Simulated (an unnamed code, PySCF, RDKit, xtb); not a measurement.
**C2HGaO−: from the formula to a structure**

Only the formula C2HGaO− is given (charge -1, odd number of electrons). Aim: find the structure of lowest free energy at 600 K, then its properties.

Plan: many cheap relaxations first (GFN2-xTB), then density-functional screening, relaxation at r2SCAN-D4/def2-SVPD, vibrations and a final energy. The numbers are computed, not measured.

6 further runs of the same task are left out: 6 set aside as unsound or not needed.

**1. Possible bonding patterns**

All bonding patterns within simple valence rules are listed by program: one Lewis structure each, at most two rings and one unusual centre or charged pair. O–O, O–halogen and N–halogen bonds and N–N–N chains are not drawn. That gives 31 candidates.

c066 [C]=[CH][Ga][O-]; c108 [O-][C]1=[CH][Ga]1; c117 [O-]C#[C][GaH]; c143 [O-]/C=[C]/[Ga]; c219 [O-][C@@H]1[C][Ga]1; c265 [O-]/[C]=[CH]\[Ga]; c286 [O-]/[C]=[CH]/[Ga]; c290 O[C]1=[C-][Ga]1; c323 [CH]=[C]([O-])[Ga]; c345 [O-]/C=[C]\[Ga]; c390 [CH-]1[C]2[O][Ga]12; c412 [C]=[C]([O-])[GaH]; c431 [C-]1=[CH][Ga][O]1; c466 [C]1=[C-][O][GaH]1; c472 [O-][Ga]1[C]=[CH]1; c493 O1[C-]2[Ga][C@H]12; c519 [C-]1=C[O][Ga]1; c523 [C-]#C[O][GaH]; c524 [OH][Ga]1[C]=[C-]1; c544 [C]#[C][GaH][O-]; c549 C#[C][Ga][O-]; c561 O/[C-]=[C]\[Ga]; c562 [O-][C]1=[C][GaH]1; c598 [CH-]=[C][O][Ga]; c622 [C-]#[C][Ga][OH]; c667 O/[C-]=[C]/[Ga]; c742 [CH-]=[C]1[O][Ga]1; c884 O1[C]2[GaH][C-]12; c909 [GaH][C]1=[C-]O1; c973 [C]1=[C]2[O][Ga@H-]12; c988 [Ga][C]1[CH-]O1.

Candidates are built by distance geometry, with a force field where one applies, in up to four conformers (letters a to d). 16 starts with atoms placed at random are added, to find patterns that the rules miss.

**2. Cheap relaxation of all starts**

All 80 starts are relaxed the same way. One of them, c290a (enumerated, embedded by distance geometry and UFF), in full:

Contents of start.xyz:

```xyz
5
c290a
C     -0.251768    -1.369399     1.288790
C     -0.279659    -0.690395     2.405519
Ga     0.032050     0.716470     1.074211
O     -0.315518    -2.555990     0.526622
H     -0.248533    -2.500200    -0.469666
```

Started as:

```console
$ xtb start.xyz --gfn 2 --opt --chrg -1 --uhf 1
```

The program printed, shortened:

```text
* xtb version 6.7.1
[...]
          :  # basis functions                  23          :
[...]
          :  # electrons                        19          :
[...]
          :  Hamiltonian                  GFN2-xTB          :
[...]
          :  net charge                         -1          :
          :  unpaired electrons                  1          :
[...]
   *** convergence criteria satisfied after 14 iterations ***
[...]
   *** GEOMETRY OPTIMIZATION CONVERGED AFTER 8 ITERATIONS ***
[...]
   *** convergence criteria satisfied after 3 iterations ***
[...]
         ::                     SUMMARY                     ::
         :::::::::::::::::::::::::::::::::::::::::::::::::::::
         :: total energy             -10.064502999822 Eh    ::
         :: gradient norm              0.000693277558 Eh/a0 ::
         :: HOMO-LUMO gap              1.534704041788 eV    ::
         ::.................................................::
         :: SCC energy               -10.151248221990 Eh    ::
         :: -> isotropic ES            0.129906153782 Eh    ::
         :: -> anisotropic ES          0.003639811154 Eh    ::
         :: -> anisotropic XC         -0.000528165597 Eh    ::
         :: -> dispersion             -0.002627795919 Eh    ::
         :: repulsion energy           0.086745222168 Eh    ::
         :: add. restraining           0.000000000000 Eh    ::
         :: total charge              -1.000000000000 e     ::
         :::::::::::::::::::::::::::::::::::::::::::::::::::::
[...]
        10        1.0000           -0.0442437              -1.2039 (HOMO)
        11                          0.0121556               0.3308 (LUMO)
[...]
     #   Z          covCN         q      C6AA      α(0)
     1   6          2.679     0.026    27.398     8.566
     2   6          1.831    -0.281    39.760    10.187
     3  31          1.700    -0.481   233.882    34.422
     4   8          1.654    -0.489    22.664     6.427
     5   1          0.805     0.226     0.994     1.566
[...]
     #   Z sym  total        # sym  WBO       # sym  WBO       # sym  WBO
 ---------------------------------------------------------------------------
     1   6      3.784 --     2      2.008     4      0.917     3      0.858
     2   6      3.293 --     1      2.008     3      1.179
     3  31      2.098 --     2      1.179     1      0.858
     4   8      1.997 --     5      0.931     1      0.917
     5   1      0.949 --     4      0.931
 ---------------------------------------------------------------------------
[...]
molecular dipole:
                 x           y           z       tot (Debye)
 q only:        0.324       1.040      -2.863
   full:        0.332       0.639      -3.503       9.089
molecular quadrupole (traceless):
[...]
          | TOTAL ENERGY              -10.064502999822 Eh   |
          | GRADIENT NORM               0.000693277558 Eh/α |
          | HOMO-LUMO GAP               1.534704041788 eV   |
           -------------------------------------------------
[...]
```

**3. Distinct minima at GFN2-xTB**

67 of the 80 relaxations converged; 48 ended on a minimum already found. 19 distinct structures remain:

| label | start | SMILES after | spin | energy (kcal/mol) | note |
| --- | --- | --- | --- | --- | --- |
| c126 | random and drawn | C#[C][Ga][O-] | doublet | 0.0 |  |
| c973b | drawn and random | [H].[O][C][C][Ga] ‡ | doublet | 4.9 | loosely bound |
| c265a | drawn and random | [C]1[CH][Ga][O]1 ‡ | doublet | 10.8 | bonds changed |
| c345b | drawn | [C]1[CH][O][Ga]1 ‡ | doublet | 13.7 | bonds changed |
| c412a | drawn | [C][C][O][Ga].[H] ‡ | doublet | 14.8 | fell apart |
| c323a | drawn | [CH-]=[C]1[O][Ga]1 | doublet | 17.8 | bonds changed |
| c108b | drawn and random | [O-][C]1=[CH][Ga]1 | doublet | 18.8 |  |
| c524b | drawn and random | [C-]#[C][Ga][OH] | doublet | 19.9 | bonds changed |
| c598b | drawn | [CH-]=[C][O][Ga] | doublet | 23.1 |  |
| c544b | drawn | [C][C][GaH][O] ‡ | doublet | 30.9 |  |
| c390b | drawn and random | [C]1[CH][Ga][O]1 ‡ | doublet | 38.0 |  |
| c143b | drawn | [O-]/C=[C]/[Ga] | doublet | 38.3 |  |
| c988a | drawn and random | [O]1[C]2[Ga][CH]12 ‡ | doublet | 46.8 | bonds changed |
| c355 | random | [CH]1[C]2[Ga][O]12 ‡ | doublet | 58.9 |  |
| c651 | random | [C]1[C]2[Ga][O]12.[H] ‡ | doublet | 59.0 | loosely bound |
| c635 | random | [C]1[C]2[Ga][O]12.[H] ‡ | doublet | 59.0 | loosely bound |
| c909a | drawn | [Ga][C]1[C][O]1.[H] ‡ | doublet | 59.8 | loosely bound |
| c290a | drawn | O[C]1=[C-][Ga]1 | doublet | 65.4 |  |
| c248 | random | [CH][Ga][C][O] ‡ | doublet | 84.6 |  |

‡ marks the bonded skeleton alone, with all bonds drawn single: no Lewis structure was assigned that passes a check against the bond lengths.

GFN2-xTB has no spin polarisation, so it can't rank spin states and is rough for open shells.

**4. Single points on the low minima**

A choice of the minima (the low ones first, few conformers of a pattern, up to a cap) and the lowest that fell apart get a single point at r2SCAN-D4/def2-SVPD on the tight-binding geometry, and one at HF/STO-3G for comparison. The first, c126:

Contents of input.yaml:

```yaml
crystal:
  periodic: [false, false, false]
  atoms:
    - {symbol: C, position_ang: [-0.747490, -0.172760, -1.345023]}
    - {symbol: C, position_ang: [-0.419186, -0.370647, -0.191058]}
    - {symbol: Ga, position_ang: [-1.141404, -0.694950, 1.823648]}
    - {symbol: O, position_ang: [-0.619196, -0.141092, 3.300914]}
    - {symbol: H, position_ang: [-0.886024, 0.010609, -2.384501]}
basis:
  gaussian: {orbitals: def2-SVPD}
total_charge: -1
magnetization: {spin_polarized: true, initial_magnetization: 1}
hamiltonian: {xc: {name: r2SCAN}, dispersion: d4}
scf: {lower_state_search: off}
```

Started as:

```console
$ dft run input.yaml --threads 2 --pin off --max-ram 4350MiB --events-out events.jsonl --progress --plain --runs-dir runs
```

The program printed, shortened:

```text
Warning: RAYON_NUM_THREADS=2 ignored (pool sized by the plan → 2); use --threads N
Functional definition: r2SCAN
  name "r2SCAN"
[...]
1002 factors; their error is unknown
[...]
mean field -56501.30232330 eV, -2076.3845624229 hartree, gradient 7.3e-6 eV, S^2 0.756990; 0 other end points of the search recorded, 0 dependent functions left out
reference -56501.30234334 eV, -2076.3845631595 hartree; 27, 26 occupied and 82, 83 virtual orbitals, 1002 factors
Total energy: -56501.32693554 eV, -2076.3854669062 hartree
Checks for a lower state left out: stability, starts, cluster_reference, orbital_swaps, neighbouring_geometries, increment
```

It took 4.5 s on 2 threads of Arm Neoverse V1, shared host.

Relative energies in kcal/mol, each column from its lowest structure that stays in one piece:

```csv
label,SMILES,spin,GFN2-xTB,HF/STO-3G,r2SCAN-D4/def2-SVPD
c108b,[O-][C]1=[CH][Ga]1,doublet,18.8,0.0,0.0
c265a,[C]1[CH][Ga][O]1 ‡,doublet,10.8,9.1,14.4
c973b,[H].[O][C][C][Ga] ‡,doublet,4.9,61.0,22.6
c323a,[CH-]=[C]1[O][Ga]1,doublet,17.8,10.8,25.4
c126,C#[C][Ga][O-],doublet,0.0,25.7,27.5
c345b,[C]1[CH][O][Ga]1 ‡,doublet,13.7,13.0,27.5
c598b,[CH-]=[C][O][Ga],doublet,23.1,12.0,27.7
c524b,[C-]#[C][Ga][OH],doublet,19.9,71.4,43.6
c412a,[C][C][O][Ga].[H] ‡,doublet,14.8,99.1,84.4
```

‡ marks the bonded skeleton alone, with all bonds drawn single: no Lewis structure was assigned that passes a check against the bond lengths.

**5. A second chance for lost patterns**

Some ordinary bonding patterns rearranged or fell apart under GFN2-xTB. Their starts are relaxed at r2SCAN-D4/def2-SVPD instead (label ending in r). The first, c117ar:

Contents of input.yaml:

```yaml
basis:
  gaussian: {orbitals: def2-SVPD}
crystal:
  periodic: [false, false, false]
  atoms:
    - symbol: C
      position_ang: [-0.752142, -1.160476, 1.734488]
    - symbol: C
      position_ang: [-1.361986, -0.477646, 0.958735]
    - symbol: Ga
      position_ang: [-0.797889, -0.356583, -0.644693]
    - symbol: O
      position_ang: [-0.057716, -1.977932, 2.634544]
    - symbol: H
      position_ang: [1.863369, -2.533880, 0.140608]
hamiltonian: {xc: r2scan, dispersion: d4}
relax: {f_tol: 0.01}
total_charge: -1
magnetization: {spin_polarized: true, initial_magnetization: 1}
```

Started as:

```console
$ dft run input.yaml --threads 2 --pin off --max-ram 4350MiB --events-out events.jsonl --progress --plain --runs-dir runs
```

The program printed, shortened:

```text
Warning: RAYON_NUM_THREADS=2 ignored (pool sized by the plan → 2); use --threads N
[...]
[... 2 set-up lines as earlier in the session ...]
[...]
1002 factors; their error is unknown
[...]
mean field -56498.99071607 eV, -2076.2996124242 hartree, gradient 5.7e-5 eV, S^2 0.759953; 2 other end points of the search recorded, 0 dependent functions left out
[...]
reference -56498.99073968 eV, -2076.2996132918 hartree; 27, 26 occupied and 82, 83 virtual orbitals, 1002 factors
relax step   1: F+E_penalty+E_count = -56499.02378332 eV  Δ(F+E_penalty+E_count) = +0.000e0 eV  max|allowed force component| = 9.940e0 eV/Å  Δτ_max = 0.0000 Å  (68 SCF iters, accepted)
[...]
relax step   7: F+E_penalty+E_count = -56501.87918768 eV  Δ(F+E_penalty+E_count) = -5.711e-1 eV  max|allowed force component| = 9.974e-1 eV/Å  Δτ_max = 0.1951 Å  (48 SCF iters, accepted)
[...]
relax step  24: F+E_penalty+E_count = -56502.52567880 eV  Δ(F+E_penalty+E_count) = -7.317e-6 eV  max|allowed force component| = 6.753e-3 eV/Å  Δτ_max = 0.0045 Å  (41 SCF iters, accepted)
1002 factors; their error is unknown
[...]
mean field -56502.50010706 eV, -2076.4285801643 hartree, gradient 1.2e-5 eV, S^2 0.757375; 2 other end points of the search recorded, 0 dependent functions left out
[...]
reference -56502.50012921 eV, -2076.4285809783 hartree; 27, 26 occupied and 82, 83 virtual orbitals, 1002 factors
Total energy: -56502.52570095 eV, -2076.4295207224 hartree
Atom 0 at    -0.782948    -1.341668     2.318351 Å, force    -0.004082     0.004609    -0.005646 eV/Å
Atom 1 at    -0.165099    -1.407866     1.193774 Å, force    -0.003425    -0.002436     0.006753 eV/Å
Atom 2 at    -0.029522    -0.927139    -0.585851 Å, force    -0.000339    -0.000748     0.002961 eV/Å
Atom 3 at    -1.301424    -1.335290     3.409313 Å, force     0.006479    -0.001929    -0.003322 eV/Å
Atom 4 at     1.172628    -1.494553    -1.511904 Å, force     0.001367     0.000505    -0.000746 eV/Å
Dipole moment:     0.095878     0.125116    -0.592639 e Å
```

Wall time 2.7 min (2 threads of Arm Neoverse V1, shared host).

Energies at r2SCAN-D4/def2-SVPD after that relaxation, from the lowest structure of the screen (which was not relaxed at this level):

| label | SMILES | spin | energy (kcal/mol) |
| --- | --- | --- | --- |
| c117ar | [O-]C#[C][GaH] | doublet | -0.1 |
| c472ar | [O-][Ga]1[C]=[CH]1 | doublet | 40.2 |
| c431ar | [O][C][CH][Ga] ‡ | doublet | -5.1 |

‡ marks the bonded skeleton alone, with all bonds drawn single: no Lewis structure was assigned that passes a check against the bond lengths.

**6. Relaxing the best candidates**

4 candidates are relaxed at r2SCAN-D4/def2-SVPD (chosen among the lowest in one piece). The first, c431ar:

Contents of input.yaml:

```yaml
crystal:
  periodic: [false, false, false]
  atoms:
    - {symbol: C, position_ang: [-0.772433, -0.885089, 0.505842]}
    - {symbol: C, position_ang: [0.175896, -1.691268, 0.906517]}
    - {symbol: Ga, position_ang: [0.518308, -1.340753, 2.936626]}
    - {symbol: O, position_ang: [-1.642301, -0.124436, 0.200541]}
    - {symbol: H, position_ang: [0.677480, -2.412039, 0.253501]}
basis:
  gaussian:
    orbitals: def2-SVPD
magnetization:
  spin_polarized: true
  initial_magnetization: 1
relax:
  f_tol: 0.003
hamiltonian:
  xc: {name: r2SCAN}
  dispersion: d4
total_charge: -1
```

Started as:

```console
$ dft run input.yaml --threads 2 --pin off --max-ram 4350MiB --events-out events.jsonl --progress --plain --runs-dir runs
```

The program printed, shortened:

```text
Warning: RAYON_NUM_THREADS=2 ignored (pool sized by the plan → 2); use --threads N
[...]
[... 2 set-up lines as earlier in the session ...]
[...]
1002 factors; their error is unknown
[...]
mean field -56502.71189039 eV, -2076.4363630582 hartree, gradient 1.5e-5 eV, S^2 0.758614; 4 other end points of the search recorded, 0 dependent functions left out
[...]
reference -56502.71191395 eV, -2076.4363639239 hartree; 27, 26 occupied and 82, 83 virtual orbitals, 1002 factors
relax step   1: F+E_penalty+E_count = -56502.74106172 eV  Δ(F+E_penalty+E_count) = +0.000e0 eV  max|allowed force component| = 2.439e-3 eV/Å  Δτ_max = 0.0000 Å  (106 SCF iters, accepted)
Total energy: -56502.74108528 eV, -2076.4374359504 hartree
Atom 0 at    -0.772433    -0.885089     0.505842 Å, force     0.002278    -0.001565     0.002112 eV/Å
Atom 1 at     0.175896    -1.691268     0.906517 Å, force     0.000160    -0.000057     0.000370 eV/Å
Atom 2 at     0.518308    -1.340753     2.936626 Å, force    -0.000070    -0.000138    -0.000635 eV/Å
Atom 3 at    -1.642301    -0.124436     0.200541 Å, force    -0.002439     0.001889    -0.001624 eV/Å
Atom 4 at     0.677480    -2.412039     0.253501 Å, force     0.000070    -0.000128    -0.000223 eV/Å
Dipole moment:     0.094619    -0.190260    -0.282728 e Å
```

Wall time 12 s (2 threads of Arm Neoverse V1, shared host).

After the run. Bond lengths: C1–C2 1.308 Å, C2–Ga3 2.088 Å, C1–O4 1.195 Å, C2–H5 1.094 Å. Angles: C1–C2–Ga3 108.3°, C2–C1–O4 176.9°, C1–C2–H5 123.8°, Ga3–C2–H5 128.0°.

**7. After refinement**

```
 label     spin  r2SCAN-D4/def2-SVPD (kcal/mol)  r2SCAN-D4/def2-SVPD, relaxed (kcal/mol)     time                    note
 c265a  doublet                            14.4                                      0.0  3.3 min  same minimum as c431ar
 c108b  doublet                             0.0                                      0.0     92 s  same minimum as c431ar
c431ar  doublet                            -5.1                                      0.0     12 s                        
c117ar  doublet                            -0.1                                      5.0     29 s
```

c265a: Bond lengths: C1–C2 1.308 Å, C2–Ga3 2.088 Å, C1–O4 1.195 Å, C2–H5 1.094 Å. Angles: C1–C2–Ga3 108.2°, C2–C1–O4 176.9°, C1–C2–H5 123.7°, Ga3–C2–H5 128.0°.

c108b: Bond lengths: C1–C2 1.308 Å, C2–Ga3 2.088 Å, C1–O4 1.195 Å, C2–H5 1.094 Å. Angles: C1–C2–Ga3 108.2°, C2–C1–O4 176.9°, C1–C2–H5 123.8°, Ga3–C2–H5 128.0°.

c431ar: Bond lengths: C1–C2 1.308 Å, C2–Ga3 2.088 Å, C1–O4 1.195 Å, C2–H5 1.094 Å. Angles: C1–C2–Ga3 108.3°, C2–C1–O4 176.9°, C1–C2–H5 123.8°, Ga3–C2–H5 128.0°.

c117ar: Bond lengths: C1–C2 1.285 Å, C2–Ga3 1.848 Å, C1–O4 1.208 Å, Ga3–H5 1.620 Å. Angles: C1–C2–Ga3 149.9°, C2–C1–O4 175.7°, C2–Ga3–H5 120.9°.

**8. Harmonic analysis of the finalists**

The lowest few in one piece go on as finalists. Harmonic vibrations at r2SCAN-D4/def2-SVPD test each finalist and give the zero-point energy and the thermal terms. The first, c431ar:

Contents of input.yaml:

```yaml
crystal:
  periodic: [false, false, false]
  atoms:
    - symbol: C
      position_ang: [-0.772433, -0.885089, 0.505842]
    - symbol: C
      position_ang: [0.175896, -1.691268, 0.906517]
    - symbol: Ga
      position_ang: [0.518308, -1.340753, 2.936626]
    - symbol: O
      position_ang: [-1.642301, -0.124436, 0.200541]
    - symbol: H
      position_ang: [0.677480, -2.412039, 0.253501]
basis:
  gaussian:
    orbitals: def2-SVPD
magnetization:
  spin_polarized: true
  initial_magnetization: 1
total_charge: -1
hamiltonian:
  xc: r2scan
  dispersion: d4
phonons: {}
scf:
  lower_state_search: off
```

Started as:

```console
$ dft run input.yaml --threads 2 --pin off --max-ram 4350MiB --events-out events.jsonl --progress --plain --runs-dir runs
```

The program printed, shortened:

```text
Warning: RAYON_NUM_THREADS=2 ignored (pool sized by the plan → 2); use --threads N
[... 2 set-up lines as earlier in the session ...]
[...]
1002 factors; their error is unknown
[...]
mean field -56502.71189039 eV, -2076.4363630582 hartree, gradient 8.0e-6 eV, S^2 0.758614; 0 other end points of the search recorded, 0 dependent functions left out
[...]
reference -56502.71191395 eV, -2076.4363639239 hartree; 27, 26 occupied and 82, 83 virtual orbitals, 1002 factors
[...]
1002 factors; their error is unknown
[...]
mean field -56502.71165405 eV, -2076.4363543727 hartree, gradient 2.0e-6 eV, S^2 0.758611; 0 other end points of the search recorded, 0 dependent functions left out
[...]
reference -56502.71167758 eV, -2076.4363552377 hartree; 27, 26 occupied and 82, 83 virtual orbitals, 1002 factors
[...]
1002 factors; their error is unknown
[...]
reference -56502.71187557 eV, -2076.4363625134 hartree; 27, 26 occupied and 82, 83 virtual orbitals, 1002 factors
Total energy: -56502.74108528 eV, -2076.4374359504 hartree
Atom 0 at    -0.772433    -0.885089     0.505842 Å, force     0.002276    -0.001564     0.002111 eV/Å
Atom 1 at     0.175896    -1.691268     0.906517 Å, force     0.000162    -0.000059     0.000371 eV/Å
Atom 2 at     0.518308    -1.340753     2.936626 Å, force    -0.000070    -0.000138    -0.000635 eV/Å
Atom 3 at    -1.642301    -0.124436     0.200541 Å, force    -0.002438     0.001888    -0.001624 eV/Å
Atom 4 at     0.677480    -2.412039     0.253501 Å, force     0.000070    -0.000127    -0.000223 eV/Å
Dipole moment:     0.094619    -0.190260    -0.282729 e Å
Vibrations: 108.28 325.45 399.11 515.18 561.63 872.67 1170.84 2094.14 3128.48 cm⁻¹, zero-point energy 0.568826 eV
Checks for a lower state left out: stability, starts, cluster_reference, orbital_swaps, neighbouring_geometries, increment
```

Wall time 1.7 min (2 threads of Arm Neoverse V1, shared host).

**9. Thermal terms of the finalists**

At 600 K and 1 atm, ideal gas, rigid rotor and harmonic oscillator:

| label | SMILES | spin | point group | lowest mode (cm⁻¹) | zero-point (kcal/mol) | G − E (kcal/mol) |
| --- | --- | --- | --- | --- | --- | --- |
| c431ar | [O][C][CH][Ga] ‡ | doublet | Cs | 108 | 13.1 | -29.8 |
| c117ar | [O-]C#[C][GaH] | doublet | Cs | 92 | 10.8 | -32.3 |

‡ marks the bonded skeleton alone, with all bonds drawn single: no Lewis structure was assigned that passes a check against the bond lengths.

**10. Energies at the top level**

Each finalist gets a single point at CCSD(T)/def2-SVPD + MP2/def2-TZVPPD - MP2/def2-SVPD.

c431ar, CCSD(T)/def2-SVPD:

Contents of input.yaml:

```yaml
crystal:
  periodic: [false, false, false]
  atoms:
    - {symbol: C, position_ang: [-0.772433, -0.885089, 0.505842]}
    - {symbol: C, position_ang: [0.175896, -1.691268, 0.906517]}
    - {symbol: Ga, position_ang: [0.518308, -1.340753, 2.936626]}
    - {symbol: O, position_ang: [-1.642301, -0.124436, 0.200541]}
    - {symbol: H, position_ang: [0.677480, -2.412039, 0.253501]}
basis:
  gaussian: {orbitals: def2-SVPD}
total_charge: -1
magnetization: {spin_polarized: true, initial_magnetization: 1}
correlation: {method: ccsd_t, frozen_orbitals: {O: 1, Ga: 9, C: 1, H: 0}}
scf: {omitted_lower_state_checks: [cluster_reference]}
```

Started as:

```console
$ dft run input.yaml --threads 2 --pin off --max-ram 4350MiB --events-out events.jsonl --progress --plain --runs-dir runs
```

The program printed, shortened:

```text
Warning: RAYON_NUM_THREADS=2 ignored (pool sized by the plan → 2); use --threads N
Functional definition: HF
  name "HF"
[...]
1068 factors; integrals over basis functions are off by at most 7.9e-4 eV
[...]
mean field -56437.32760658 eV, -2074.0335349474 hartree, gradient 2.2e-6 eV, S^2 0.773995; 6 other end points of the search recorded, 0 dependent functions left out
12 core orbitals not correlated: weight in the atoms' cores, before any rotation towards them, 1.000 or more for the frozen orbitals, at most 0.000 for the correlated occupied ones
reference -56437.32760658 eV, -2074.0335349474 hartree; 15, 14 occupied and 82, 83 virtual orbitals, 1068 factors
second order -17.90421070 eV of doubles, -0.00000000 eV of singles
cycle   1  -17.10381467 eV  change    8.0e-1 eV  update   1.5e-1
[...]
cycle  13  -17.95202929 eV  change    1.1e-5 eV  update   2.7e-5
perturbative correction -0.86709743 eV, -0.0318652428 hartree
Total energy: -56456.14673331 eV, -2074.7251250984 hartree
Checks for a lower state left out: cluster_reference
```

Wall time 49 s (2 threads of Arm Neoverse V1, shared host); peak memory 1 GiB.

[end of part 1 of 2]
